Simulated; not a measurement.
**Al13Ga3N16 (superlattice of 3 GaN and 13 AlN bilayers): relaxing cell and atoms and single point**

Aim: for Al13Ga3N16 (superlattice of 3 GaN and 13 AlN bilayers), 3 runs in a chain (relaxing cell and atoms and single point).

Computed with an electronic-structure code (DFT PBE, scalar-relativistic, plane waves, PAW, and further levels as typed in the inputs, unless a step's input says otherwise).

### 1 The system as given

It takes space group P3m1 (No. 156, trigonal). The conventional cell has a = 3.130 Å, b = 3.130 Å, c = 40.140 Å, α = 90.00°, β = 90.00°, γ = 120.00°. Al (site symmetry 3m) is surrounded by 4 N at 1.90 to 1.92 Å. Al (site symmetry 3m) is surrounded by 4 N at 1.90 Å. Only part of the 32 independent sites is listed.

Coordinates:

```cif
data_structure
_symmetry_space_group_name_H-M 'P 1'
_symmetry_Int_Tables_number 1
_cell_length_a 3.1298
_cell_length_b 3.1298
_cell_length_c 40.1400
_cell_angle_alpha 90.000
_cell_angle_beta 90.000
_cell_angle_gamma 120.000
_cell_volume 340.52
loop_
_atom_site_label
_atom_site_type_symbol
_atom_site_fract_x
_atom_site_fract_y
_atom_site_fract_z
_atom_site_occupancy
Al1 Al 0.66667 0.33333 0.19357 1
Al2 Al 0.33333 0.66667 0.25561 1
Al3 Al 0.66667 0.33333 0.31764 1
Al4 Al 0.33333 0.66667 0.37967 1
Al5 Al 0.66667 0.33333 0.44170 1
Al6 Al 0.33333 0.66667 0.50374 1
Al7 Al 0.66667 0.33333 0.56577 1
Al8 Al 0.33333 0.66667 0.62780 1
Al9 Al 0.66667 0.33333 0.68984 1
Al10 Al 0.33333 0.66667 0.75187 1
Al11 Al 0.66667 0.33333 0.81390 1
Al12 Al 0.33333 0.66667 0.87593 1
Al13 Al 0.66667 0.33333 0.93797 1
Ga1 Ga 0.33333 0.66667 0.00000 1
Ga2 Ga 0.66667 0.33333 0.06452 1
Ga3 Ga 0.33333 0.66667 0.12905 1
N1 N 0.33333 0.66667 0.04858 1
N2 N 0.66667 0.33333 0.11310 1
N3 N 0.33333 0.66667 0.17763 1
N4 N 0.66667 0.33333 0.24091 1
N5 N 0.33333 0.66667 0.30294 1
N6 N 0.66667 0.33333 0.36497 1
N7 N 0.33333 0.66667 0.42701 1
N8 N 0.66667 0.33333 0.48904 1
N9 N 0.33333 0.66667 0.55107 1
N10 N 0.66667 0.33333 0.61310 1
N11 N 0.33333 0.66667 0.67514 1
N12 N 0.66667 0.33333 0.73717 1
N13 N 0.33333 0.66667 0.79920 1
N14 N 0.66667 0.33333 0.86124 1
N15 N 0.33333 0.66667 0.92327 1
N16 N 0.66667 0.33333 0.98530 1
```

### 2 Relaxing cell and atoms: Al13Ga3N16 (superlattice of 3 GaN and 13 AlN bilayers), no spin

Contents of input.yaml:

```yaml
crystal:
  lattice:
    - [3.1298, 0.0, 0.0]
    - [-1.5649, 2.7104863088, 0.0]
    - [0.0, 0.0, 40.14]
  atoms:
    - { symbol: Al, position: [0.6666666667, 0.3333333333, 0.1935725] }
    - { symbol: Al, position: [0.3333333333, 0.6666666667, 0.25560538] }
    - { symbol: Al, position: [0.6666666667, 0.3333333333, 0.31763827] }
    - { symbol: Al, position: [0.3333333333, 0.6666666667, 0.37967115] }
    - { symbol: Al, position: [0.6666666667, 0.3333333333, 0.44170404] }
    - { symbol: Al, position: [0.3333333333, 0.6666666667, 0.50373692] }
    - { symbol: Al, position: [0.6666666667, 0.3333333333, 0.56576981] }
    - { symbol: Al, position: [0.3333333333, 0.6666666667, 0.62780269] }
    - { symbol: Al, position: [0.6666666667, 0.3333333333, 0.68983558] }
    - { symbol: Al, position: [0.3333333333, 0.6666666667, 0.75186846] }
    - { symbol: Al, position: [0.6666666667, 0.3333333333, 0.81390135] }
    - { symbol: Al, position: [0.3333333333, 0.6666666667, 0.87593423] }
    - { symbol: Al, position: [0.6666666667, 0.3333333333, 0.93796712] }
    - { symbol: Ga, position: [0.3333333333, 0.6666666667, 0.0] }
    - { symbol: Ga, position: [0.6666666667, 0.3333333333, 0.06452417] }
    - { symbol: Ga, position: [0.3333333333, 0.6666666667, 0.12904833] }
    - { symbol: "N", position: [0.3333333333, 0.6666666667, 0.04857997] }
    - { symbol: "N", position: [0.6666666667, 0.3333333333, 0.11310414] }
    - { symbol: "N", position: [0.3333333333, 0.6666666667, 0.1776283] }
    - { symbol: "N", position: [0.6666666667, 0.3333333333, 0.24090683] }
    - { symbol: "N", position: [0.3333333333, 0.6666666667, 0.30293971] }
    - { symbol: "N", position: [0.6666666667, 0.3333333333, 0.3649726] }
    - { symbol: "N", position: [0.3333333333, 0.6666666667, 0.42700548] }
    - { symbol: "N", position: [0.6666666667, 0.3333333333, 0.48903837] }
    - { symbol: "N", position: [0.3333333333, 0.6666666667, 0.55107125] }
    - { symbol: "N", position: [0.6666666667, 0.3333333333, 0.61310414] }
    - { symbol: "N", position: [0.3333333333, 0.6666666667, 0.67513702] }
    - { symbol: "N", position: [0.6666666667, 0.3333333333, 0.73716991] }
    - { symbol: "N", position: [0.3333333333, 0.6666666667, 0.79920279] }
    - { symbol: "N", position: [0.6666666667, 0.3333333333, 0.86123568] }
    - { symbol: "N", position: [0.3333333333, 0.6666666667, 0.92326856] }
    - { symbol: "N", position: [0.6666666667, 0.3333333333, 0.98530144] }
scf:
  occupations: { method: fixed }
  n_extra_bands: 4
output:
  forces: true
  stress: true
  eigenvalues: true
hamiltonian:
  xc: pbe
  pseudopotentials: { kind: paw, paw: { folder: soft_1 } }
kpoints:
  mp_grid: { grid: [8, 8, 1] }
relax:
  f_tol: 0.005
  max_steps: 60
  cell: { stress_tol: 0.03, fix: [a, b, gamma] }
```

Run with:

```
> dft run input.yaml --threads 16 --pin off --max-ram 49152MiB --backend cpu --events-out ev --progress --plain --runs-dir out
```

What it wrote:

```text
Warning: RAYON_NUM_THREADS=16 ignored (pool sized by the plan → 16); use --threads N
scf.n_extra_bands = 4 over 79 filled bands (N_el = 158.0): the run solves 83 bands
Engine: dft, x86_64-unknown-linux-gnu
Pseudopotentials: kind: paw
Pseudopotential: Al, paw, valence charge 3, recommended cutoff 420 eV (normal), <dir>
Pseudopotential: Ga, paw, valence charge 13, recommended cutoff 420 eV (normal), <dir>
Pseudopotential: N, paw, valence charge 5, recommended cutoff 420 eV (normal), <dir>
Functional definition: PBE
  parameter kappa = 0.804
  parameter beta = 0.06672455060314922
  exchange = pbe_x(kappa = kappa, mu = beta*pi^2/3)
  correlation = pbe_c(beta = beta)
Crystal: 32 atoms, lattice volume = 340.519 Å³
Basis set: ecut = 420 eV, 6615 PW (Γ), exchange–correlation on 48×48×540 points (8 copies of the dense FFT grid, shifted against one another)
Bands: 83, of which v1, the nominal top of the filled ones, is band 79 counted from 1 (78 counted from 0)
Symmetry: 6 space group operations
Space group: P3m1 (ITA 156), of the structure as read, at distance tolerance 7.0e-5 Å
k-points: 10 of 64 (time reversal used)
Non-local potential: Al, projectors of the file, l = 0: 2, l = 1: 2, l = 2: 1
Non-local potential: Ga, projectors of the file, l = 0: 2, l = 1: 2, l = 2: 3, l = 3: 1
Non-local potential: N, projectors of the file, l = 0: 2, l = 1: 2, l = 2: 1
PAW form: soft (Blöchl's): semilocal exchange-correlation on the pseudo side does not see the compensation charge
PAW one-centre angular grid: Al, 110 points (default); XC on 64 Gauss nodes
PAW one-centre angular grid: Ga, 590 points (default); XC on 64 Gauss nodes
PAW one-centre angular grid: N, 110 points (default); XC on 64 Gauss nodes
Initial density: superposition of atomic densities (chi_scale 0.1, normalization cell, long waves of neutral atoms (reshape's long-wave potential 15.39 eV rms, cloud 1.93 Å wide))
Initial wavefunctions: pseudopotential atomic-orbital guess
Functional: x = pbe(κ = 0.804, μ = 0.2195149727645171), c = pbe(β = 0.06672455060314922)
SCF iter   1: F=—  HF=-24539.294112 eV  |F-HF|=—  |Δ(HF+E_count)|=         —  Δρ=1.35e-1  dr2=6.89e1  ethr=3.10e-3  ⟨swp⟩=5.0  Hψ=3177  notcnv=0  defer=2
preconditioner: auto → Resta (q_TF=auto, 2.401 Å⁻¹)  ε∞=4.6  [insulator: Δε(μ)=3.537 eV  Ē_g=13.283 eV  n_scr=72 (ndim 8)  ℏωp=25.3 eV  f_vac=0.000  ε∞_Penn≈4.6]
SCF iter   2: F=—  HF=-24519.904896 eV  |F-HF|=—  |Δ(HF+E_count)|=    1.94e1  Δρ=4.72e-2  dr2=4.85e0  ethr=3.10e-3  ⟨swp⟩=3.6  Hψ=2086  notcnv=0  defer=6
SCF iter   3: F=—  HF=-24518.938566 eV  |F-HF|=—  |Δ(HF+E_count)|=   9.66e-1  Δρ=2.32e-2  dr2=1.19e0  ethr=3.07e-3  ⟨swp⟩=1.4  Hψ=929  notcnv=0  defer=6
SCF iter   4: F=—  HF=-24518.822719 eV  |F-HF|=—  |Δ(HF+E_count)|=   1.16e-1  Δρ=2.90e-3  dr2=2.02e-2  ethr=7.52e-4  ⟨swp⟩=3.3  Hψ=1722  notcnv=0  defer=20
SCF iter   5: F=—  HF=-24518.838893 eV  |F-HF|=—  |Δ(HF+E_count)|=   1.62e-2  Δρ=1.35e-3  dr2=5.95e-3  ethr=1.28e-5  ⟨swp⟩=3.3  Hψ=1687  notcnv=0  defer=20
SCF iter   6: F=—  HF=-24518.837757 eV  |F-HF|=—  |Δ(HF+E_count)|=   1.14e-3  Δρ=3.13e-4  dr2=3.26e-4  ethr=3.77e-6  ⟨swp⟩=2.7  Hψ=1650  notcnv=0  defer=20
SCF iter   7: F=—  HF=-24518.837896 eV  |F-HF|=—  |Δ(HF+E_count)|=   1.39e-4  Δρ=1.32e-4  dr2=4.93e-5  ethr=2.06e-7  ⟨swp⟩=2.0  Hψ=1659  notcnv=0  defer=19
SCF iter   8: F=—  HF=-24518.837856 eV  |F-HF|=—  |Δ(HF+E_count)|=   3.96e-5  Δρ=7.05e-5  dr2=1.42e-5  ethr=3.12e-8  ⟨swp⟩=2.0  Hψ=1620  notcnv=0  defer=18
SCF iter   9: F=—  HF=-24518.837850 eV  |F-HF|=—  |Δ(HF+E_count)|=   5.69e-6  Δρ=1.19e-5  dr2=3.75e-7  ethr=8.96e-9  ⟨swp⟩=2.0  Hψ=1620  notcnv=0  defer=18
SCF iter  10: F=—  HF=-24518.837851 eV  |F-HF|=—  |Δ(HF+E_count)|=   3.06e-7  Δρ=6.38e-6  dr2=1.07e-7  ethr=6.33e-11  ⟨swp⟩=10.4  Hψ=4300  notcnv=0
SCF iter  11: F=-24518.837851 eV  HF=-24518.837851 eV  |F-HF|=4.67e-9  |Δ(HF+E_count)|=   1.98e-8  Δρ=2.41e-6  dr2=1.41e-8  ethr=6.33e-11  ⟨swp⟩=4.0  Hψ=3220  notcnv=0
SCF 1 converged in 11 iterations: F = -24518.837851 eV  dr2 = 1.41e-8
relax step   1: F+E_penalty+E_count = -24518.83785077 eV  Δ(F+E_penalty+E_count) = +0.000e0 eV  max|allowed force component| = 1.096e0 eV/Å  Δτ_max = 0.0000 Å  P = +3.870 GPa  Ω = 340.519 Å³  fix = [a, b, gamma]  reactions: a +3.515, b +3.515 GPa  (11 SCF iters, dr2 threshold 1.00e-7 eV, accepted)
[... from here on, the SCF cycles and remarks between the steps are left out ...]
relax step   2: F+E_penalty+E_count = -24518.96126413 eV  Δ(F+E_penalty+E_count) = -1.234e-1 eV  max|allowed force component| = 3.681e-1 eV/Å  Δτ_max = 0.0738 Å  P = +2.273 GPa  Ω = 343.149 Å³  energy of the carried Pulay correction = -4.432e-3 eV  fix = [a, b, gamma]  reactions: a +2.611, b +2.611 GPa  (7 SCF iters, dr2 threshold 3.20e-6 eV, accepted)
relax step   3: F+E_penalty+E_count = -24518.97051684 eV  Δ(F+E_penalty+E_count) = -9.253e-3 eV  max|allowed force component| = 4.139e-2 eV/Å  Δτ_max = 0.0236 Å  P = +1.556 GPa  Ω = 344.403 Å³  energy of the carried Pulay correction = -6.533e-3 eV  fix = [a, b, gamma]  reactions: a +2.266, b +2.266 GPa  (6 SCF iters, dr2 threshold 3.20e-6 eV, accepted)
relax step   4: F+E_penalty+E_count = -24518.97073955 eV  Δ(F+E_penalty+E_count) = -2.227e-4 eV  max|allowed force component| = 9.754e-3 eV/Å  Δτ_max = 0.0018 Å  P = +1.547 GPa  Ω = 344.421 Å³  energy of the carried Pulay correction = -6.563e-3 eV  fix = [a, b, gamma]  reactions: a +2.299, b +2.299 GPa  (5 SCF iters, dr2 threshold 1.07e-7 eV, accepted)
relax step   5: F+E_penalty+E_count = -24518.97082778 eV  Δ(F+E_penalty+E_count) = -8.822e-5 eV  max|allowed force component| = 5.027e-3 eV/Å  Δτ_max = 0.0009 Å  P = +1.559 GPa  Ω = 344.399 Å³  energy of the carried Pulay correction = -6.526e-3 eV  fix = [a, b, gamma]  reactions: a +2.337, b +2.337 GPa  (6 SCF iters, dr2 threshold 5.95e-9 eV, accepted)
relax step   6: F+E_penalty+E_count = -24518.97081758 eV  Δ(F+E_penalty+E_count) = +1.020e-5 eV  max|allowed force component| = 1.181e-3 eV/Å  Δτ_max = 0.0003 Å  P = +1.555 GPa  Ω = 344.407 Å³  energy of the carried Pulay correction = -6.539e-3 eV  fix = [a, b, gamma]  reactions: a +2.333, b +2.333 GPa  (6 SCF iters, dr2 threshold 1.58e-9 eV, accepted)
relax step   7: F+E_penalty+E_count = -24518.97822280 eV  Δ(F+E_penalty+E_count) = -7.405e-3 eV  max|allowed force component| = 1.159e-3 eV/Å  Δτ_max = 0.0000 Å  P = +1.595 GPa  Ω = 344.407 Å³  fix = [a, b, gamma]  reactions: a +2.356, b +2.356 GPa  stress off target by 7.39e-2 GPa on what of the cell is left free  SCF on the basis re-selected at this cell (its energy is not comparable with the rows above)  (6 SCF iters)
relax step   8: F+E_penalty+E_count = -24518.97810454 eV  Δ(F+E_penalty+E_count) = +1.183e-4 eV  max|allowed force component| = 4.943e-3 eV/Å  Δτ_max = 0.0005 Å  P = +1.551 GPa  Ω = 344.486 Å³  energy of the carried Pulay correction = -1.328e-4 eV  fix = [a, b, gamma]  reactions: a +2.333, b +2.333 GPa  (5 SCF iters, dr2 threshold 1.36e-8 eV, accepted)
relax step   9: F+E_penalty+E_count = -24518.97822742 eV  Δ(F+E_penalty+E_count) = -1.229e-4 eV  max|allowed force component| = 4.930e-3 eV/Å  Δτ_max = 0.0000 Å  P = +1.552 GPa  Ω = 344.486 Å³  fix = [a, b, gamma]  reactions: a +2.333, b +2.333 GPa  stress off target by 1.13e-2 GPa on what of the cell is left free  SCF on the basis re-selected at this cell (its energy is not comparable with the rows above)  (6 SCF iters)
basis re-selected at this cell: Δ(F+E_penalty+E_count) = -1.229e-4 eV, ΔP = +0.000 GPa vs the last step (what re-selecting the basis moved, of the pressure what is left beyond the Pulay correction that the steps carried, after the strain that the cell walked since its last selection, with what the two solves' SCF thresholds leave and, on support functions, any second-order correction that the steps lacked; it is no measure of the basis error at this ecutwfc). This SCF's stress stands 1.13e-2 GPa from its target on what of the cell is left free (relax.cell.stress_tol is 3.00e-2 GPa) and its largest allowed force component is 4.93e-3 eV/Å (relax.f_tol is 5.00e-3 eV/Å): within both
SCF converged after 6 iterations
Free energy (F): -24518.978227 eV
Harris-Foulkes:  -24518.978227 eV  (|F-HF|=7.28e-12)
Internal energy: -24518.978227 eV  (E = F + TS)
E sigma→0 (E₀):  -24518.978227 eV
Fermi energy:    8.047028 eV
--- Per-component energies (eV) ---
  E_band       = 120.712311
  E_kinetic    = 2751.231648
  E_local      = -46148.281351  (includes V_loc(G=0)·N_el)
  E_nonlocal   = 413.473163
  E_hartree    = 23252.804388
  E_xc         = -1652.522770
  E_vxc        = -1780.994936  (∫ρ·V_xc dr)
  E_paw        = -14144.802074  (= ΣΔE_a)
  E_vpaw       = -1620.338348  (= ΣTr[D̂ρ^β])
  E_aug_tail   = 0.013359  (compensation charges beyond the density's cutoff)
  E_ewald      = 11009.105409
  E_smearing   = -0.000000  (= −TS)
  E_closure    = -0.000000  (closes the sum)
  Σ components = -24518.978227   (vs F -24518.978227, Δ=0.00e0)
--- Forces (eV/Å), atoms counted from 1 ---
  atom   1  Al     0.00000000     0.00000000    -0.00352883
  atom   2  Al     0.00000000    -0.00000000    -0.00019904
  atom   3  Al     0.00000000     0.00000000     0.00047903
  atom   4  Al     0.00000000    -0.00000000     0.00068199
  atom   5  Al     0.00000000     0.00000000     0.00073274
  atom   6  Al     0.00000000    -0.00000000     0.00076629
  atom   7  Al     0.00000000     0.00000000     0.00072083
  atom   8  Al     0.00000000    -0.00000000     0.00067793
  atom   9  Al     0.00000000     0.00000000     0.00062018
  atom  10  Al     0.00000000    -0.00000000     0.00046560
  atom  11  Al    -0.00000000     0.00000000     0.00034322
  atom  12  Al    -0.00000000    -0.00000000     0.00016998
  atom  13  Al    -0.00000000     0.00000000     0.00023372
  atom  14  Ga     0.00000000     0.00000000     0.00046116
  atom  15  Ga     0.00000000    -0.00000000     0.00018004
  atom  16  Ga    -0.00000000     0.00000000    -0.00084402
  atom  17  N      0.00000000    -0.00000000     0.00014596
  atom  18  N      0.00000000     0.00000000     0.00039982
  atom  19  N      0.00000000    -0.00000000     0.00493026
  atom  20  N      0.00000000     0.00000000     0.00051315
  atom  21  N      0.00000000    -0.00000000    -0.00021683
  atom  22  N     -0.00000000    -0.00000000    -0.00060573
  atom  23  N      0.00000000    -0.00000000    -0.00071007
  atom  24  N     -0.00000000     0.00000000    -0.00072389
  atom  25  N      0.00000000     0.00000000    -0.00074830
  atom  26  N     -0.00000000     0.00000000    -0.00070874
  atom  27  N      0.00000000    -0.00000000    -0.00062334
  atom  28  N     -0.00000000     0.00000000    -0.00053748
  atom  29  N      0.00000000     0.00000000    -0.00039876
  atom  30  N     -0.00000000     0.00000000    -0.00018497
  atom  31  N      0.00000000    -0.00000000     0.00017919
  atom  32  N      0.00000000     0.00000000    -0.00266779
  max |Σ_I F_I| component: 3.29e-6 eV/Å
--- Stress (GPa, compression-positive) ---
        2.333240      -0.000000      -0.000000
        0.000000       2.333240       0.000000
       -0.000000       0.000000      -0.011343
  P = ⅓ Tr σ = 1.5517 GPa (15.517 kbar)
--- Band table (eV; the first three rows and the last of 10) ---
  k-point 0: bands = ["-8.0174", "-7.7762", "-7.6457", "-7.5509", "-7.4766", "-7.3280", "-7.2680", "-7.1287", "-6.9815", "-6.7848", "-6.5696", "-6.3475", "-6.1279", "-5.9243", "-5.7410", "-5.6268", "-5.6268", "-5.5418", "-5.4372", "-5.4372", "-5.3954", "-5.3483", "-5.3483", "-5.2526", "-5.2526", "-5.1489", "-5.1489", "-4.9732", "-4.9732", "-4.9533", "-4.3226", "1.0699", "1.5446", "1.7305", "2.1853", "2.2355", "3.0000", "3.0919", "3.9986", "4.1261", "5.1235", "5.1575", "6.1274", "6.2372", "6.3748", "6.3748", "6.4898", "6.4898", "6.5817", "6.5817", "6.6608", "6.6608", "6.7309", "6.7309", "6.7951", "6.7951", "6.8555", "6.8555", "6.9174", "6.9174", "6.9679", "6.9803", "6.9803", "7.0501", "7.0501", "7.1280", "7.1280", "7.1525", "7.2189", "7.2189", "7.3182", "7.3182", "7.3579", "7.3579", "7.5326", "7.6963", "7.6963", "8.0470", "8.0470", "10.5864", "11.4836", "11.6232", "12.0893"]
[... 3 lines left out ...]
--- Relaxed structure (7 steps of the walk, 7 accepted, 2 SCFs on fresh bases) ---
  F+E_penalty+E_count = -24518.97822742 eV   max|allowed force component| = 4.930e-3 eV/Å   (the final SCF, on the basis selected at the relaxed cell)
  cell:  # Å, volume = 344.4864 Å³
    - [3.129800000020475, -5.8458689988842745e-99, 4.674920359676597e-18]
    - [-1.5649000000102375, 2.710486308782268, -2.337460179838298e-18]
    - [5.995632412173014e-17, 2.9540697477280747e-33, 40.60768711020457]
  atoms:
    - { symbol: Al, position: [0.6666666666666666, 0.33333333333333337, 0.19460510675262144] }
    - { symbol: Al, position: [0.33333333333333337, 0.6666666666666667, 0.2564670850003073] }
    - { symbol: Al, position: [0.6666666666666666, 0.33333333333333337, 0.318293266254642] }
    - { symbol: Al, position: [0.33333333333333337, 0.6666666666666667, 0.38012050404886355] }
    - { symbol: Al, position: [0.6666666666666666, 0.33333333333333337, 0.4419477924443149] }
    - { symbol: Al, position: [0.33333333333333337, 0.6666666666666667, 0.5037751177025241] }
    - { symbol: Al, position: [0.6666666666666666, 0.33333333333333337, 0.5656025315120674] }
    - { symbol: Al, position: [0.33333333333333337, 0.6666666666666667, 0.6274299412187477] }
    - { symbol: Al, position: [0.6666666666666666, 0.33333333333333337, 0.6892573455463255] }
    - { symbol: Al, position: [0.33333333333333337, 0.6666666666666667, 0.7510848851762277] }
    - { symbol: Al, position: [0.6666666666666666, 0.33333333333333337, 0.8129122450997543] }
    - { symbol: Al, position: [0.33333333333333337, 0.6666666666666667, 0.874742047348161] }
    - { symbol: Al, position: [0.6666666666666666, 0.33333333333333337, 0.9365174690081894] }
    - { symbol: Ga, position: [0.33333333333333337, 0.6666666666666667, 0.0004007461959595851] }
    - { symbol: Ga, position: [0.6666666666666666, 0.33333333333333337, 0.0657113044686416] }
    - { symbol: Ga, position: [0.33333333333333337, 0.6666666666666667, 0.13112946138588846] }
    - { symbol: N, position: [0.33333333333333337, 0.6666666666666667, 0.04914227918291414] }
    - { symbol: N, position: [0.6666666666666666, 0.33333333333333337, 0.11447562329929661] }
    - { symbol: N, position: [0.33333333333333337, 0.6666666666666667, 0.18007853204736998] }
    - { symbol: N, position: [0.6666666666666666, 0.33333333333333337, 0.24169581904792578] }
    - { symbol: N, position: [0.33333333333333337, 0.6666666666666667, 0.30352659969263385] }
    - { symbol: N, position: [0.6666666666666666, 0.33333333333333337, 0.36535277932069044] }
    - { symbol: N, position: [0.33333333333333337, 0.6666666666666667, 0.4271799295013735] }
    - { symbol: N, position: [0.6666666666666666, 0.33333333333333337, 0.48900723703251664] }
    - { symbol: N, position: [0.33333333333333337, 0.6666666666666667, 0.5508346287250543] }
    - { symbol: N, position: [0.6666666666666666, 0.33333333333333337, 0.6126619923481808] }
    - { symbol: N, position: [0.33333333333333337, 0.6666666666666667, 0.6744893186918296] }
    - { symbol: N, position: [0.6666666666666666, 0.33333333333333337, 0.7363166776399122] }
    - { symbol: N, position: [0.33333333333333337, 0.6666666666666667, 0.798143959141997] }
    - { symbol: N, position: [0.6666666666666666, 0.33333333333333337, 0.8599705621813957] }
    - { symbol: N, position: [0.33333333333333337, 0.6666666666666667, 0.9218024492440974] }
    - { symbol: N, position: [0.6666666666666666, 0.33333333333333337, 0.9835709537395787] }
```

Run time: 48 s. Hardware: 16 threads of Intel Xeon at 2.50GHz (Skylake/Cascade Lake), shared host; peak memory 1.7 GiB.

The steps of the relaxation:

```csv
step,energy from step 1 (eV/cell),largest force component (eV/Å),pressure (GPa),volume (Å³)
1,0.0000,1.0963,3.87,340.52
2,-0.1234,0.3681,2.27,343.15
3,-0.1327,0.0414,1.56,344.40
4,-0.1329,0.0098,1.55,344.42
5,-0.1330,0.0050,1.56,344.40
6,-0.1330,0.0012,1.56,344.41
7,-0.1404,0.0012,1.60,344.41
8,-0.1403,0.0049,1.55,344.49
9,-0.1404,0.0049,1.55,344.49
```

Step 1 is the start. Steps 7, 9 each repeat the geometry before them on a plane-wave basis chosen anew, so the energy can jump there without any move.

|  | before | after | change |
| --- | --- | --- | --- |
| a (Å) | 3.130 | 3.130 | 0.0 % |
| b (Å) | 3.130 | 3.130 | 0.0 % |
| c (Å) | 40.140 | 40.608 | +1.2 % |
| volume (Å³/atom) | 10.64 | 10.77 | +1.2 % |
| shortest distance (Å) | 1.900 | 1.901 | 0.0 % |
| space group (0.01 Å) | P3m1 | P3m1 | same |

Forces and stress were held to the start's 6 operations: a distortion of lower symmetry was not tested.

[end of part 1 of 2]
